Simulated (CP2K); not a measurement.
# PM6 run of C3H12GaN (SMILES C[Ga-](C)(C)[NH3+])

What is the vertical ionisation energy of C3H12GaN at PM6? 

The results are computed with CP2K 2026.2.

6 further runs of the same task are left out: 1 that didn't finish, 5 set aside as unsound or not needed.

**1. Starting point**

C3H12GaN: 17 atoms, total charge 0, spin state singlet. SMILES: `C[Ga-](C)(C)[NH3+]`. The coordinates come from a PBE0-D4/def2-TZVP relaxation.

Bond lengths: C1–Ga2 1.995 Å, Ga2–C3 1.995 Å, Ga2–C4 1.995 Å, Ga2–N5 2.185 Å, C1–H6 1.094 Å, C1–H7 1.094 Å, C1–H8 1.094 Å, C3–H9 1.094 Å, C3–H10 1.094 Å, C3–H11 1.094 Å, C4–H12 1.094 Å, C4–H13 1.094 Å, C4–H14 1.094 Å, N5–H15 1.013 Å, N5–H16 1.013 Å, N5–H17 1.013 Å. Some angles: C1–Ga2–C3 117.9°, C1–Ga2–C4 117.9°, C1–Ga2–N5 98.5°, C3–Ga2–C4 117.9°, C3–Ga2–N5 98.5°, C4–Ga2–N5 98.5°, Ga2–C1–H6 110.3°, Ga2–C1–H7 112.2°, Ga2–C1–H8 112.2°, Ga2–C3–H9 112.2°.

**2. The energy at PM6**

File calc.inp:

```
&GLOBAL
  PROJECT_NAME calc
  RUN_TYPE ENERGY
  PRINT_LEVEL MEDIUM
&END

&FORCE_EVAL
  METHOD Quickstep
  &DFT
    &QS
      METHOD PM6
      EPS_DEFAULT 1.0E-10
      &SE
        &COULOMB
          CUTOFF [angstrom] 50
          RC_RANGE [angstrom] 0
        &END
        &EXCHANGE
          CUTOFF [angstrom] 50
          RC_RANGE [angstrom] 0
        &END
      &END
    &END
    &POISSON
      PERIODIC NONE
      POISSON_SOLVER ANALYTIC
    &END
    &SCF
      SCF_GUESS ATOMIC
      EPS_SCF 1.0E-06
      MAX_SCF 80
      ADDED_MOS 4
      &DIAGONALIZATION
        ALGORITHM STANDARD
      &END
      &MIXING
        METHOD DIRECT_P_MIXING
        ALPHA 0.4
      &END
    &END
    &PRINT
      &MOMENTS
        PERIODIC F
        REFERENCE COM
        MAX_MOMENT 1
      &END
      &MO ON
        ENERGIES T
        OCCUPATION_NUMBERS T
        NDIGITS 6
        &EACH
          QS_SCF 0
        &END
        ADD_LAST NUMERIC
      &END
      &HIRSHFELD OFF
      &END
    &END
  &END
  &SUBSYS
    &CELL
      ABC 16.6 16.6 17
      PERIODIC NONE
    &END
    &COORD
      SCALED T
      C    0.43056325   0.57178343   0.40841735
      Ga   0.48358675   0.51612440   0.49864500
      C    0.59633614   0.54755211   0.52534029
      C    0.44877892   0.40393765   0.52354206
      N    0.42180181   0.57835271   0.59447794
      H    0.45387169   0.54861536   0.35263265
      H    0.44176024   0.63674669   0.40865618
      H    0.36533253   0.56229307   0.40768971
      H    0.61450241   0.52598343   0.58352441
      H    0.63853976   0.52150331   0.48295559
      H    0.60513916   0.61286235   0.52372912
      H    0.46922349   0.38439006   0.58168618
      H    0.47409518   0.36160753   0.48085500
      H    0.38327048   0.39697319   0.52118206
      H    0.44083012   0.55758584   0.64736735
      H    0.36146024   0.56977741   0.59104147
      H    0.43263614   0.63839247   0.59231382
    &END
  &END
&END
```

Launch:

```
$ OMP_NUM_THREADS=1 cp2k.psmp -i calc.inp -o calc.out
```

The log of the run:

```text
CP2K| version string:                                       CP2K version 2026.2
[...]
 GLOBAL| Method name                                                        CP2K
[...]
 GLOBAL| Run type                                                         ENERGY
[...]
                             - Atoms:                                         17
[...]
                             - Spherical basis functions:                     32
[...]
 Number of electrons:                                                         32
[...]
     1 P_Mix/Diag. 0.40E+00    0.0     0.85249938       -18.6034335383 -1.86E+01
[...]
    16 DIIS/Diag.  0.43E-07    0.0     0.00000015       -28.3206658049 -2.61E-12
  *** SCF run converged in    16 steps ***
  Core-core repulsion energy [eV]:                           2349.75598114718241
  Core Hamiltonian energy [eV]:                             -1220.27866087322900
  Two-electron integral energy [eV]:                        -3800.24365713061843
  Electronic energy [eV]:                                   -3120.40048943853844
  Total energy [eV]:                                         -770.64450829135592
  Atomic reference energy [eV]:                               769.78620420325819
  Heat of formation [kcal/mol]:                               -19.79296404608622
[...]
 SE_DIPOLE| Moment [Debye]          2.34850072      -2.36522040      -3.73071894
 SE_DIPOLE| Derivative [a.u.]       0.00000000       0.00000000       0.00000000
 ENERGY| Total FORCE_EVAL ( QS ) energy [hartree]            -28.320665804935800
[...]
```

It took 0.28 s on 1 thread of Arm Neoverse V1, shared host.

**3. The doublet cation at the same level**

File calc.inp:

```
&GLOBAL
 PROJECT calc
 RUN_TYPE ENERGY
 PRINT_LEVEL MEDIUM
&END GLOBAL
&FORCE_EVAL
 METHOD QS
 &DFT
  CHARGE 1
  MULTIPLICITY 2
  SPIN_POLARIZED T
  &QS
   METHOD PM6
   EPS_DEFAULT 1.0E-10
   &SE
    &COULOMB
     CUTOFF [angstrom] 50
     RC_RANGE [angstrom] 0
    &END COULOMB
    &EXCHANGE
     CUTOFF [angstrom] 50
     RC_RANGE [angstrom] 0
    &END EXCHANGE
   &END SE
  &END QS
  &POISSON
   PERIODIC NONE
   POISSON_SOLVER ANALYTIC
  &END POISSON
  &SCF
   SCF_GUESS ATOMIC
   EPS_SCF 1.0E-06
   MAX_SCF 40
   &OT ON
    MINIMIZER CG
    PRECONDITIONER FULL_SINGLE_INVERSE
   &END OT
   &OUTER_SCF
    EPS_SCF 1.0E-06
    MAX_SCF 10
   &END OUTER_SCF
  &END SCF
  &PRINT
   &MOMENTS
    PERIODIC F
    REFERENCE COM
    MAX_MOMENT 1
   &END MOMENTS
   &MO_CUBES
    NLUMO 3
    NHOMO -1
    WRITE_CUBE F
   &END MO_CUBES
   &HIRSHFELD OFF
   &END HIRSHFELD
  &END PRINT
 &END DFT
 &SUBSYS
  &CELL
   ABC [angstrom] 16.6 16.6 17
   PERIODIC NONE
  &END CELL
  &COORD
   SCALED T
   C    0.43056325   0.57178343   0.40841735
   Ga   0.48358675   0.51612440   0.49864500
   C    0.59633614   0.54755211   0.52534029
   C    0.44877892   0.40393765   0.52354206
   N    0.42180181   0.57835271   0.59447794
   H    0.45387169   0.54861536   0.35263265
   H    0.44176024   0.63674669   0.40865618
   H    0.36533253   0.56229307   0.40768971
   H    0.61450241   0.52598343   0.58352441
   H    0.63853976   0.52150331   0.48295559
   H    0.60513916   0.61286235   0.52372912
   H    0.46922349   0.38439006   0.58168618
   H    0.47409518   0.36160753   0.48085500
   H    0.38327048   0.39697319   0.52118206
   H    0.44083012   0.55758584   0.64736735
   H    0.36146024   0.56977741   0.59104147
   H    0.43263614   0.63839247   0.59231382
  &END COORD
 &END SUBSYS
&END FORCE_EVAL
```

Launch:

```
$ OMP_NUM_THREADS=1 cp2k.psmp -i calc.inp -o calc.out
```

The log of the run:

```text
CP2K| version string:                                       CP2K version 2026.2
[...]
 GLOBAL| Method name                                                        CP2K
[...]
 GLOBAL| Run type                                                         ENERGY
[...]
                             - Atoms:                                         17
[...]
                             - Spherical basis functions:                     32
[...]
 Number of electrons:                                                         16
[...]
     1 OT CG       0.80E-01    0.0     0.12944237       -20.0096205254 -2.00E+01
[...]
    24 OT CG       0.44E+00    0.0     0.00000080       -27.9790484417 -3.94E-10
  *** SCF run converged in    24 steps ***
  Core-core repulsion energy [eV]:                           2349.75598114718241
  Core Hamiltonian energy [eV]:                             -1196.26639287524085
  Two-electron integral energy [eV]:                        -3829.67643072057217
  Electronic energy [eV]:                                   -3111.10460823552694
  Total energy [eV]:                                         -761.34862708834464
  Atomic reference energy [eV]:                               769.78620420325819
  Heat of formation [kcal/mol]:                               194.57516605995326
[...]
 SE_DIPOLE| Moment [Debye]          2.50589805       0.07518957      -3.44853866
 SE_DIPOLE| Derivative [a.u.]       0.00000000       0.00000000       0.00000000
 *** WARNING in qs_scf_post_se.F:140 :: Printing of MO cube files not ***
 *** implemented for Semi-Empirical method.                           ***
 ENERGY| Total FORCE_EVAL ( QS ) energy [hartree]            -27.979048441702304
[...]
```

Run time: 1.7 s. Hardware: 1 thread of Arm Neoverse V1, shared host.

**4. What came out**

Level: PM6.

```
                                          quantity           value
                    singlet C3H12GaN: total energy    -28.32067 Eh
                   singlet C3H12GaN: dipole moment          5.00 D
                     singlet C3H12GaN: HOMO energy        -9.67 eV
                     singlet C3H12GaN: LUMO energy         1.74 eV
                   singlet C3H12GaN: HOMO–LUMO gap        11.41 eV
               singlet C3H12GaN: heat of formation  -19.8 kcal/mol
                      doublet cation: total energy    -27.97905 Eh
                 doublet cation: heat of formation  194.6 kcal/mol
vertical ionisation energy (to the doublet cation)        9.296 eV
```

What this shows: Removing an electron at fixed nuclei costs 9.30 eV (897 kJ/mol).
